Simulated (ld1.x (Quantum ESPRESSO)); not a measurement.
# A TM potential for neodymium, from input to tests

Aim: build the potential from the settings below, then test how well it stands in for the atom: other configurations, scattering, ghost states and the plane-wave cutoff that it needs.

The numbers are computed with ld1.x (Quantum ESPRESSO) 7.5 (PBE, scalar-relativistic, spin-unpolarised reference atom).

## Step 1: Starting point

The settings as typed:

| Quantity | Value |
| --- | --- |
| element | neodymium (Nd, Z = 60) |
| type | norm-conserving Troullier–Martins (Kleinman–Bylander form) |
| frozen core | [Xe] |
| valence charge | 6 |
| reference configuration | 4f4 5d0 6s2 6p0 |
| partial waves | 6s (bound): rc 3.30 bohr; 6p (bound, empty): rc 3.20 bohr; 5d (bound, empty): rc 3.80 bohr; 4f (bound): rc 1.15 bohr |
| local potential | all-electron potential smoothed inside 3.00 bohr (lloc = -1) |
| core correction | not asked for |

The nodes and maxima of the atom's own shells, from an earlier all-electron run, set the scale for the radii.

All-electron outer shells of the reference configuration (PBE, scalar-relativistic, ld1.x):

| shell | level (eV) | outermost node (bohr) | outermost maximum (bohr) |
| --- | --- | --- | --- |
| 5s | -40.46 | 0.72 | 1.32 |
| 5p | -22.09 | 0.77 | 1.50 |
| 6s | -3.50 | 1.77 | 3.78 |
| 5d | -1.92 | 0.88 | 2.24 |
| 4f | -1.75 | – | 0.67 |
| 6p | -1.23 | 2.14 | 5.04 |

## Step 2: Generation

The input, Nd.in:

```
 &input
   title='Nd', zed=60., rel=1, dft='PBE', iswitch=3,
   config='[Xe] 4f4 5d0 6s2 6p0',
   nld=4, rlderiv=4.10, eminld=-2.0, emaxld=5.0, deld=0.02
 /
 &inputp
   pseudotype=2, tm=.true., lloc=-1, rcloc=3.00,
   nlcc=.false.,
   file_pseudopw='Nd.UPF', file_wfcaegen='ae.wfc', file_wfcncgen='nc.wfc', file_beta='beta', file_chi='chi'
 /
4
6S  1  0   2.00   0.00  3.30  3.30  0.0
6P  2  1   0.00   0.00  3.20  3.20  0.0
5D  3  2   0.00   0.00  3.80  3.80  0.0
4F  4  3   4.00   0.00  1.15  1.15  0.0
 &test
   configts(1)='4f4 5d0 6s2 6p0'
 /
```

Command:

```
$ ld1.x < Nd.in > Nd.out
```

Output in Nd.out (without the banner and most projector matrices):

```text
     Program LD1 v.7.5
     --------------------------- All-electron run ----------------------------

     Nd
     scalar relativistic calculation

     atomic number is 60.00
     dft =PBE   lsd =0 sic =0 latt =0  beta=0.20 tr2=1.0E-14
     Exchange-correlation= PBE
                           (   1   4   3   4   0   0   0)
     mesh =1257 r(mesh) = 100.04854 a.u. xmin = -7.00 dx = 0.01250
     1 Ry =  13.60569312 eV, c = 137.03599908

     n l     nl                  e(Ry)          e(Ha)          e(eV)
     1 0     1S 1( 2.00)     -3190.1189     -1595.0594    -43403.7785
     2 0     2S 1( 2.00)      -515.9784      -257.9892     -7020.2431
     2 1     2P 1( 6.00)      -461.2298      -230.6149     -6275.3515
     3 0     3S 1( 2.00)      -111.9436       -55.9718     -1523.0700
     3 1     3P 1( 6.00)       -94.6801       -47.3401     -1288.1884
     4 0     4S 1( 2.00)       -22.2614       -11.1307      -302.8824
     4 1     4P 1( 6.00)       -16.6084        -8.3042      -225.9694
     3 2     3D 1(10.00)       -70.7413       -35.3706      -962.4844
     5 0     5S 1( 2.00)        -2.9740        -1.4870       -40.4628
     5 1     5P 1( 6.00)        -1.6235        -0.8117       -22.0885
     4 2     4D 1(10.00)        -8.5754        -4.2877      -116.6739
     4 3     4F 1( 4.00)        -0.1287        -0.0644        -1.7511
     5 2     5D 1( 0.00)        -0.1409        -0.0705        -1.9173
     6 0     6S 1( 2.00)        -0.2574        -0.1287        -3.5017
     6 1     6P 1( 0.00)        -0.0905        -0.0453        -1.2318

     final scf error:  2.0E-15 reached in  33 iterations

     Etot =  -19247.976099 Ry,   -9623.988049 Ha, -261882.056035 eV

     Ekin =   20487.125564 Ry,   10243.562782 Ha,  278741.543393 eV
     Encl =  -46749.361189 Ry,  -23374.680594 Ha, -636057.462031 eV
     Eh   =    7458.516287 Ry,    3729.258143 Ha,  101478.283748 eV
     Exc  =    -444.256760 Ry,    -222.128380 Ha,   -6044.421145 eV

     normalization and overlap integrals

     s(1S/1S) =  1.000000  <r> =   0.0236  <r2> =    0.0008  r(max) =   0.0151
     s(2S/2S) =  1.000000  <r> =   0.1010  <r2> =    0.0120  r(max) =   0.0857
     s(2P/2P) =  1.000000  <r> =   0.0888  <r2> =    0.0096  r(max) =   0.0693
     s(3S/3S) =  1.000000  <r> =   0.2663  <r2> =    0.0810  r(max) =   0.2449
     s(3P/3P) =  1.000000  <r> =   0.2645  <r2> =    0.0811  r(max) =   0.2389
     s(4S/4S) =  1.000000  <r> =   0.6073  <r2> =    0.4161  r(max) =   0.5659
     s(4P/4P) =  1.000000  <r> =   0.6431  <r2> =    0.4703  r(max) =   0.5875
     s(3D/3D) =  1.000000  <r> =   0.2417  <r2> =    0.0688  r(max) =   0.1956
     s(5S/5S) =  1.000000  <r> =   1.4729  <r2> =    2.4409  r(max) =   1.3240
     s(5P/5P) =  1.000000  <r> =   1.7289  <r2> =    3.3995  r(max) =   1.5003
     s(4D/4D) =  1.000000  <r> =   0.7070  <r2> =    0.5802  r(max) =   0.6176
     s(4F/4F) =  1.000001  <r> =   1.1296  <r2> =    1.8440  r(max) =   0.6657
     s(5D/5D) =  1.000000  <r> =   3.3226  <r2> =   13.7749  r(max) =   2.2382
     s(6S/6S) =  1.000000  <r> =   4.4360  <r2> =   22.3352  r(max) =   3.7835
     s(6P/6P) =  1.000000  <r> =   6.1391  <r2> =   43.2793  r(max) =   5.0438

     ------------------------ End of All-electron run ------------------------

     --------------------- Generating NC pseudopotential ---------------------

      Generating local potential from pseudized AE potential:
      Matching radius rcloc =   3.0000

      Local pseudo, rcloc= 3.021 Estimated cut-off energy=     2.72 Ry

      Wfc   6S  rcut= 3.339  Using Troullier-Martins method

      Wfc   6P  rcut= 3.176  Using Troullier-Martins method

      Wfc   5D  rcut= 3.784  Using Troullier-Martins method

      Wfc   4F  rcut= 1.140  Using Troullier-Martins method

     ------------------- End of pseudopotential generation -------------------

     [... the all-electron block is printed once more ...]


     Computing logarithmic derivative in   4.10385
     Computing logarithmic derivative in   4.10385
     Computing the partial wave expansion
     R is outside the sphere for l=    0 j= 0.00
     R is outside the sphere for l=    1 j= 0.00
     R is outside the sphere for l=    2 j= 0.00
     R is outside the sphere for l=    3 j= 0.00

     ---------------------- Testing the pseudopotential ----------------------

     Nd
     scalar relativistic calculation

     atomic number is 60.00   valence charge is  6.00
     dft =PBE   lsd =0 sic =0 latt =0  beta=0.20 tr2=1.0E-14
     mesh =1257 r(mesh) = 100.04854 xmin = -7.00 dx = 0.01250

     n l     nl             e AE (Ry)        e PS (Ry)    De AE-PS (Ry)
     4 3     4F   1( 4.00)       -0.12871       -0.12864       -0.00006
     3 2     5D   1( 0.00)       -0.14092       -0.14092        0.00000
     1 0     6S   1( 2.00)       -0.25737       -0.25737        0.00000
     2 1     6P   1( 0.00)       -0.09054       -0.09054       -0.00000

     eps = 7.3E-15  iter = 22

     Etot =  -19247.976099 Ry,   -9623.988049 Ha, -261882.056035 eV
     Etotps =   -17.927368 Ry,      -8.963684 Ha,    -243.914267 eV

     Ekin =      93.223657 Ry,      46.611828 Ha,    1268.372468 eV
     Encl =     -47.759360 Ry,     -23.879680 Ha,    -649.799200 eV
     Ehrt =      18.306020 Ry,       9.153010 Ha,     249.066091 eV
     Ecxc =      -4.943705 Ry,      -2.471852 Ha,     -67.262530 eV
     Epseu=     -76.753980 Ry,     -38.376990 Ha,   -1044.291096 eV

     ---------------------- End of pseudopotential test ----------------------
```

Wall time 2.3 s (1 thread of Neoverse-V1, shared host). (Generation and the later configuration tests together.)

Partial waves on a coarse radial grid (AE all-electron, PS pseudo):

| r (bohr) | 6p AE | 6p PS | 5d AE | 5d PS |
| --- | --- | --- | --- | --- |
| 0.190 | -0.0702 | 0.0113 | 0.1331 | 0.0020 |
| 0.380 | 0.0649 | 0.0413 | -0.1454 | 0.0151 |
| 0.570 | 0.0936 | 0.0794 | -0.2312 | 0.0479 |
| 0.760 | -0.0023 | 0.1127 | -0.1126 | 0.1038 |
| 0.950 | -0.1040 | 0.1318 | 0.0657 | 0.1803 |
| 1.140 | -0.1651 | 0.1348 | 0.2309 | 0.2696 |
| 1.330 | -0.1822 | 0.1262 | 0.3608 | 0.3610 |
| 1.520 | -0.1650 | 0.1135 | 0.4534 | 0.4433 |
| 1.710 | -0.1253 | 0.1026 | 0.5137 | 0.5083 |
| 1.900 | -0.0727 | 0.0972 | 0.5486 | 0.5519 |
| 2.090 | -0.0144 | 0.0993 | 0.5646 | 0.5744 |
| 2.280 | 0.0449 | 0.1107 | 0.5673 | 0.5793 |
| 2.470 | 0.1023 | 0.1327 | 0.5609 | 0.5715 |
| 2.660 | 0.1560 | 0.1656 | 0.5485 | 0.5558 |
| 2.850 | 0.2053 | 0.2067 | 0.5322 | 0.5363 |
| 3.040 | 0.2497 | 0.2497 | 0.5137 | 0.5155 |
| 3.230 | 0.2892 | 0.2892 | 0.4941 | 0.4946 |
| 3.420 | 0.3239 | 0.3239 | 0.4740 | 0.4741 |
| 3.610 | 0.3540 | 0.3540 | 0.4537 | 0.4537 |
| 3.800 | 0.3795 | 0.3795 | 0.4335 | 0.4335 |
| 3.990 | 0.4006 | 0.4006 | 0.4134 | 0.4134 |
| 4.180 | 0.4176 | 0.4176 | 0.3935 | 0.3935 |
| 4.370 | 0.4305 | 0.4305 | 0.3738 | 0.3738 |
| 4.560 | 0.4399 | 0.4399 | 0.3544 | 0.3544 |
| 4.750 | 0.4458 | 0.4458 | 0.3355 | 0.3355 |
| 4.940 | 0.4487 | 0.4487 | 0.3169 | 0.3169 |

## Step 3: Testing the new file in other configurations

The input, Nd.test.in:

```
 &input
   title='Nd', zed=60., rel=1, dft='PBE', iswitch=2,
   config='[Xe] 4f4 5d0 6s2 6p0'
 /
 &test
   file_pseudo='Nd.UPF', nconf=8,
   configts(1)='4f4 5d0 6s2 6p0',
   configts(2)='4f4 5d0 6s1 6p0',
   configts(3)='4f4 5d0 6s0 6p0',
   configts(4)='4f3 5d0 6s0 6p0',
   configts(5)='4f2 5d0 6s0 6p0',
   configts(6)='4f3 5d1 6s1 6p0',
   configts(7)='4f4 5d0 6s1.5 6p0',
   configts(8)='4f4 5d0 6s0 6p2'
 /
```

Command:

```
$ ld1.x < Nd.test.in > Nd.test.out
```

Nd.test.out, the pseudopotential blocks, each with the warnings that came before it:

```text
     ---------------------- Testing the pseudopotential ----------------------

     Nd
     scalar relativistic calculation

     atomic number is 60.00   valence charge is  6.00
     dft =PBE   lsd =0 sic =0 latt =0  beta=0.20 tr2=1.0E-14
     mesh =1257 r(mesh) = 100.04854 xmin = -7.00 dx = 0.01250

     n l     nl             e AE (Ry)        e PS (Ry)    De AE-PS (Ry)
     4 3     4F   1( 4.00)       -0.12871       -0.12864       -0.00006
     3 2     5D   1( 0.00)       -0.14092       -0.14092        0.00000
     1 0     6S   1( 2.00)       -0.25737       -0.25737        0.00000
     2 1     6P   1( 0.00)       -0.09054       -0.09054       -0.00000

     eps = 3.2E-15  iter = 14

     Etot =  -19247.976098 Ry,   -9623.988049 Ha, -261882.056035 eV
     Etotps =   -17.927368 Ry,      -8.963684 Ha,    -243.914264 eV

     Ekin =      93.223657 Ry,      46.611828 Ha,    1268.372464 eV
     Encl =     -47.759360 Ry,     -23.879680 Ha,    -649.799198 eV
     Ehrt =      18.306020 Ry,       9.153010 Ha,     249.066090 eV
     Ecxc =      -4.943705 Ry,      -2.471852 Ha,     -67.262530 eV
     Epseu=     -76.753979 Ry,     -38.376990 Ha,   -1044.291090 eV

     ---------------------- End of pseudopotential test ----------------------

     ---------------------- Testing the pseudopotential ----------------------

     Nd
     [...]
     n l     nl             e AE (Ry)        e PS (Ry)    De AE-PS (Ry)
     4 3     4F   1( 4.00)       -0.56207       -0.56064       -0.00143
     3 2     5D   1( 0.00)       -0.53759       -0.53435       -0.00324
     1 0     6S   1( 1.00)       -0.60255       -0.59904       -0.00352
     2 1     6P   1( 0.00)       -0.38499       -0.39488        0.00989  !

     eps = 9.7E-15  iter = 37

     Etot =  -19247.549946 Ry,   -9623.774973 Ha, -261876.257938 eV
     Etotps =   -17.501651 Ry,      -8.750826 Ha,    -238.122094 eV
     dEtot_ae =       0.426152 Ry
     dEtot_ps =       0.425717 Ry,   Delta E=       0.000436 Ry

     [...]
     ---------------------- End of pseudopotential test ----------------------

     Warning: n=1, l=0 expected 0 nodes, found 1
     Warning: n=2, l=1 expected 0 nodes, found 1
     ---------------------- Testing the pseudopotential ----------------------

     Nd
     [...]
     n l     nl             e AE (Ry)        e PS (Ry)    De AE-PS (Ry)
     4 3     4F   1( 4.00)       -1.07123       -1.05595       -0.01528  !
     3 2     5D   1( 0.00)       -0.99726       -0.96611       -0.03115  !
     1 0     6S   1( 0.00)       -0.98448       -0.98448        0.00000
     2 1     6P   1( 0.00)       -0.70745       -0.83902        0.13157  !

     eps = 2.1E-15  iter =  7

     Etot =  -19246.757139 Ry,   -9623.378569 Ha, -261865.471244 eV
     Etotps =   -16.731267 Ry,      -8.365634 Ha,    -227.640490 eV
     dEtot_ae =       1.218960 Ry
     dEtot_ps =       1.196100 Ry,   Delta E=       0.022859 Ry

     [...]
     ---------------------- End of pseudopotential test ----------------------

     Warning: n=4, l=3 expected 0 nodes, found 1
     ---------------------- Testing the pseudopotential ----------------------

     Nd
     [...]
     n l     nl             e AE (Ry)        e PS (Ry)    De AE-PS (Ry)
     4 3     4F   1( 3.00)       -2.26253       -2.48077        0.21825  !
     3 2     5D   1( 0.00)       -1.77290       -1.77137       -0.00153
     1 0     6S   1( 0.00)       -1.56798       -1.56798        0.00000
     2 1     6P   1( 0.00)       -1.21126       -1.21126        0.00000

     eps = 7.8E-15  iter = 10

     Etot =  -19245.107187 Ry,   -9622.553593 Ha, -261843.022501 eV
     Etotps =   -14.991029 Ry,      -7.495514 Ha,    -203.963339 eV
     dEtot_ae =       2.868912 Ry
     dEtot_ps =       2.936339 Ry,   Delta E=      -0.067427 Ry

     [...]
     ---------------------- End of pseudopotential test ----------------------

     Warning: n=3, l=2 expected 0 nodes, found 1
     ---------------------- Testing the pseudopotential ----------------------

     Nd
     [...]
     n l     nl             e AE (Ry)        e PS (Ry)    De AE-PS (Ry)
     4 3     4F   1( 2.00)       -3.65761       -4.14197        0.48436  !
     3 2     5D   1( 0.00)       -2.66043       -2.70146        0.04103  !
     1 0     6S   1( 0.00)       -2.22869       -2.22869        0.00000
     2 1     6P   1( 0.00)       -1.79880       -1.79880        0.00000

     eps = 2.4E-15  iter = 12

     Etot =  -19242.158684 Ry,   -9621.079342 Ha, -261802.906073 eV
     Etotps =   -11.692351 Ry,      -5.846175 Ha,    -159.082535 eV
     dEtot_ae =       5.817415 Ry
     dEtot_ps =       6.235017 Ry,   Delta E=      -0.417602 Ry

     [...]
     ---------------------- End of pseudopotential test ----------------------

     BEWARE! Errors in PS-KS equations
     ---------------------- Testing the pseudopotential ----------------------

     Nd
     [...]
     n l     nl             e AE (Ry)        e PS (Ry)    De AE-PS (Ry)
     4 3     4F   1( 3.00)       -0.95286       -1.24664        0.29379  !
     3 2     5D   1( 1.00)       -0.63002       -0.78270        0.15268  !
     1 0     6S   1( 1.00)       -0.64383       -0.64383        0.00000
     2 1     6P   1( 0.00)       -0.40848       -0.40848        0.00000

     eps = 7.5E-25  iter =  6

     Etot =  -19247.380659 Ry,   -9623.690329 Ha, -261873.954664 eV
     Etotps =    -5.166460 Ry,      -2.583230 Ha,     -70.293267 eV
     dEtot_ae =       0.595440 Ry
     dEtot_ps =      12.760908 Ry,   Delta E=     -12.165468 Ry

     [...]
     ---------------------- End of pseudopotential test ----------------------

     ---------------------- Testing the pseudopotential ----------------------

     Nd
     [...]
     n l     nl             e AE (Ry)        e PS (Ry)    De AE-PS (Ry)
     4 3     4F   1( 4.00)       -0.33488       -0.33442       -0.00046
     3 2     5D   1( 0.00)       -0.33034       -0.32963       -0.00071
     1 0     6S   1( 1.50)       -0.42454       -0.42445       -0.00009
     2 1     6P   1( 0.00)       -0.23197       -0.23366        0.00169

     eps = 8.0E-15  iter = 28

     Etot =  -19247.806210 Ry,   -9623.903105 Ha, -261879.744587 eV
     Etotps =   -17.757368 Ry,      -8.878684 Ha,    -241.601298 eV
     dEtot_ae =       0.169888 Ry
     dEtot_ps =       0.170000 Ry,   Delta E=      -0.000112 Ry

     [...]
     ---------------------- End of pseudopotential test ----------------------

     ---------------------- Testing the pseudopotential ----------------------

     Nd
     [...]
     n l     nl             e AE (Ry)        e PS (Ry)    De AE-PS (Ry)
     4 3     4F   1( 4.00)       -0.29599       -0.25009       -0.04591  !
     3 2     5D   1( 0.00)       -0.26891       -0.24303       -0.02589  !
     1 0     6S   1( 0.00)       -0.34713       -0.33042       -0.01671  !
     2 1     6P   1( 2.00)       -0.16395       -0.15932       -0.00463

     eps = 5.8E-15  iter = 15

     Etot =  -19247.625972 Ry,   -9623.812986 Ha, -261877.292326 eV
     Etotps =   -17.586625 Ry,      -8.793313 Ha,    -239.278227 eV
     dEtot_ae =       0.350126 Ry
     dEtot_ps =       0.340742 Ry,   Delta E=       0.009384 Ry

     [...]
     ---------------------- End of pseudopotential test ----------------------
```

1 test gave no usable energy difference (4f3 5d1 6s1 6p0).

Energies count from the reference configuration 4f4 5d0 6s2 6p0; the error is all-electron less pseudo. A star marks tests that logged a warning.

| valence configuration | charge | ΔE all-electron (eV) | error AE − PS (meV) |
| --- | --- | --- | --- |
| 4f4 5d0 6s1 6p0 | +1 | 5.798 | +5.9 |
| 4f4 5d0 6s0 6p0 * | +2 | 16.585 | +311 |
| 4f3 5d0 6s0 6p0 * | +3 | 39.034 | -917 |
| 4f2 5d0 6s0 6p0 * | +4 | 79.150 | -5682 |
| 4f4 5d0 6s1.5 6p0 | +0.5 | 2.311 | -1.5 |
| 4f4 5d0 6s0 6p2 | 0 | 4.764 | +128 |

## Step 4: Does it scatter like the atom?

Taken from the files of the generation run. The phase is arctan(r·u′/u) with u = r·R, unwrapped, with energies in Ry. A pole is an energy at which the radial function vanishes at the test radius. The pseudo phase is shifted by a multiple of π to meet the all-electron one at the reference energy. Levels narrower than the energy grid can be missing from the poles. The last column is the largest difference on the grid between −1 and +1 Ry.

| channel | radius (bohr) | reference (Ry) | poles AE | poles PS | window around the reference with phases within 0.05 rad (Ry) | largest difference near zero (rad) |
| --- | --- | --- | --- | --- | --- | --- |
| s | 4.10 | -0.26 | 0.60, 4.32 | -1.01, 0.59, 3.24 | -1.0 to 1.4 | 0.010 |
| p | 4.10 | -0.09 | -1.60, 1.30 | 0.12, 1.99 | -1.5 to 0.0 | 3.009 |
| d | 4.10 | -0.14 | 0.11, 2.64 | 0.11, 2.73 | below 1.0 | 0.028 |
| f | 4.10 | -0.13 | -0.11, 1.79, 4.70 | -0.11, 1.96 | below 0.6 | 0.181 |

Phases (rad) along the scan:

| E (Ry) | p AE | p PS | d AE | d PS |
| --- | --- | --- | --- | --- |
| -2.00 | 1.369 | -1.760 | 1.393 | 1.393 |
| -1.52 | -1.727 | -1.792 | 1.365 | 1.365 |
| -1.04 | -1.826 | -1.848 | 1.313 | 1.313 |
| -0.56 | -1.948 | -1.968 | 1.165 | 1.166 |
| -0.08 | -2.432 | -2.433 | -1.194 | -1.193 |
| 0.40 | -4.221 | -6.957 | -1.762 | -1.758 |
| 0.88 | -4.604 | -7.613 | -2.162 | -2.134 |
| 1.36 | -4.725 | -7.766 | -4.048 | -3.967 |
| 1.84 | -4.809 | -7.838 | -4.539 | -4.520 |
| 2.32 | -4.925 | -7.887 | -4.664 | -4.651 |
| 2.80 | -5.308 | -7.931 | -4.734 | -4.721 |
| 3.28 | -7.253 | -7.985 | -4.797 | -4.780 |
| 3.76 | -7.660 | -8.074 | -4.891 | -4.856 |
| 4.24 | -7.764 | -8.332 | -5.194 | -5.040 |
| 4.72 | -7.816 | -9.956 | -7.199 | -6.577 |

## Step 5: Plane-wave convergence, by spherical Bessel functions

A separate test, outside the generator: the pseudo-atom's Hamiltonian at the reference potential is diagonalised in spherical Bessel functions j_l(qr) that vanish at 20 bohr, with q² up to the cutoff.

All-electron valence levels (Ry): 6s -0.2574, 6p -0.0905, 5d -0.1409, 4f -0.1287. The lowest levels of each channel (Ry) by cutoff; the last column sums, over occupied levels, occupation times the distance from the level at 400 Ry. A positive value at high cutoff is not a bound level.

| cutoff (Ry) | s #1 | s #2 | p #1 | d #1 | f #1 | Σ f·Δε (mRy) |
| --- | --- | --- | --- | --- | --- | --- |
| 8 | -0.9701 | -0.2572 | -0.0841 | -0.1305 | 0.0890 | 870.7 |
| 25 | -1.0120 | -0.2574 | -0.0903 | -0.1409 | 0.0890 | 870.4 |
| 50 | -1.0120 | -0.2574 | -0.0905 | -0.1409 | 0.0890 | 870.4 |
| 100 | -1.0120 | -0.2574 | -0.0905 | -0.1409 | 0.0889 | 870.2 |
| 180 | -1.0120 | -0.2574 | -0.0905 | -0.1409 | -0.0759 | 210.8 |
| 230 | -1.0120 | -0.2574 | -0.0905 | -0.1409 | -0.1264 | 8.7 |
| 300 | -1.0120 | -0.2574 | -0.0905 | -0.1409 | -0.1285 | 0.5 |
| 400 | -1.0120 | -0.2574 | -0.0905 | -0.1409 | -0.1286 | 0.0 |

The sum stays within 10 mRy from 230 Ry and within 1 mRy from 300 Ry. The sum leaves out empty levels, which can need more. Ghost test: ghost state, bound below the all-electron valence or empty levels of the same l: s at -13.8 eV.

## Step 6: Results

| quantity | value |
| --- | --- |
| cutoffs for 10 and 1 mRy, occupied levels | 230 Ry and 300 Ry |
| bound ghosts | s at -13.77 eV |
| largest test error (AE − PS) | -5682 meV, for 4f2 5d0 6s0 6p0 (one of 4 tests with a warning) (1 test unsolved) |
| largest phase difference near zero energy, channels read | 3.009 rad |

In words: It has a bound ghost (s), a state that the atom doesn't have, and that rules the file out. The worst unpolarised test, 4f2 5d0 6s0 6p0, is off by 5682 meV on 79.1 eV; by total energies transferability rates as poor. That test lies far up in energy; among those under 40 eV, nearer to bonding, the largest error is 917 meV. Of the tests 1 gave no usable energy difference, which is a warning in itself. It counts as very hard, with 230 Ry needed at the looser tolerance. The slowest occupied level is 4f: taken alone it needs 260 Ry to come within 1 mRy, against 8 Ry for 6s. Of the channels read, p scatters worst near zero energy, by up to 3.01 rad. A step near π is an extra or missing state, not a misfit of shape. The pseudo curves have poles with no partner nearby in the atom's: s at -1.01 Ry, p at 0.12 Ry. At positive energy that is a spurious or a displaced resonance. All of this concerns the isolated atom, not yet a solid.
